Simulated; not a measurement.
# TiSb (NiAs type): a single-point run

Aim: a sound single-point run of TiSb (NiAs type). The structure is shown as the input types it.

Computed with an electronic-structure code (DFT PBEsol, scalar-relativistic, plane waves, PAW, unless a step's input says otherwise).

## Step 1: The starting structure

The structure is hexagonal, space group P6_3/mmc (No. 194). The conventional cell has a = 2.106 Å, b = 2.106 Å, c = 3.286 Å, α = 90.00°, β = 90.00°, γ = 120.00°. Ti (site symmetry -3m) is surrounded by 6 Sb at 1.47 Å and 2 Ti at 1.64 Å. Around Sb (site symmetry -6m2) lie 6 Ti at 1.47 Å.

As a file:

```cif
data_structure
_symmetry_space_group_name_H-M 'P6_3/mmc'
_symmetry_Int_Tables_number 194
_cell_length_a 2.1058
_cell_length_b 2.1058
_cell_length_c 3.2861
_cell_angle_alpha 90.000
_cell_angle_beta 90.000
_cell_angle_gamma 120.000
_cell_volume 12.62
loop_
_atom_site_label
_atom_site_type_symbol
_atom_site_symmetry_multiplicity
_atom_site_Wyckoff_symbol
_atom_site_fract_x
_atom_site_fract_y
_atom_site_fract_z
_atom_site_occupancy
Ti1 Ti 2 a 0.00000 0.00000 0.00000 1
Sb1 Sb 2 c 0.33333 0.66667 0.25000 1
```

## Step 2: The run

input.yaml reads:

```yaml
crystal:
  lattice:
    - [2.1057556, 0.0, 0.0]
    - [-1.0528778, 1.82363784, 0.0]
    - [0.0, 0.0, 3.28608501]
  atoms:
    - { symbol: Ti, position: [0.0, 0.0, 0.0] }
    - { symbol: Ti, position: [0.0, 0.0, 0.5] }
    - { symbol: Sb, position: [0.3333333333333, 0.6666666666667, 0.25] }
    - { symbol: Sb, position: [0.6666666666667, 0.3333333333333, 0.75] }
basis:
  ecutwfc: 420
  ecutrho_ratio: 4
kpoints:
  mp_grid: { grid: [10, 10, 6] }
hamiltonian:
  xc: pbesol
scf:
  occupations: { method: gaussian, width: 0.05 }
  max_iter: 50
output:
  forces: true
  stress: true
```

Run with:

```console
$ dft run input.yaml --threads 4 --pin off --max-ram 4096MiB --backend cpu --events-out ev --progress --plain --runs-dir out
```

What happens when this is run?

This run ends as converged. It gives a pressure of 8497 GPa, which is large and calls for a look at the input.

A unit slip has squeezed all distances to about half. The shortest distance in the input is 1.47 Å, between atoms 1 (Ti) and 3 (Sb).

Fix: give the lengths in the unit that the input reads.

The run behind this (4 atoms in its input) took 3.4 s of wall time on 4 threads (processor not recorded). The program was a development build.
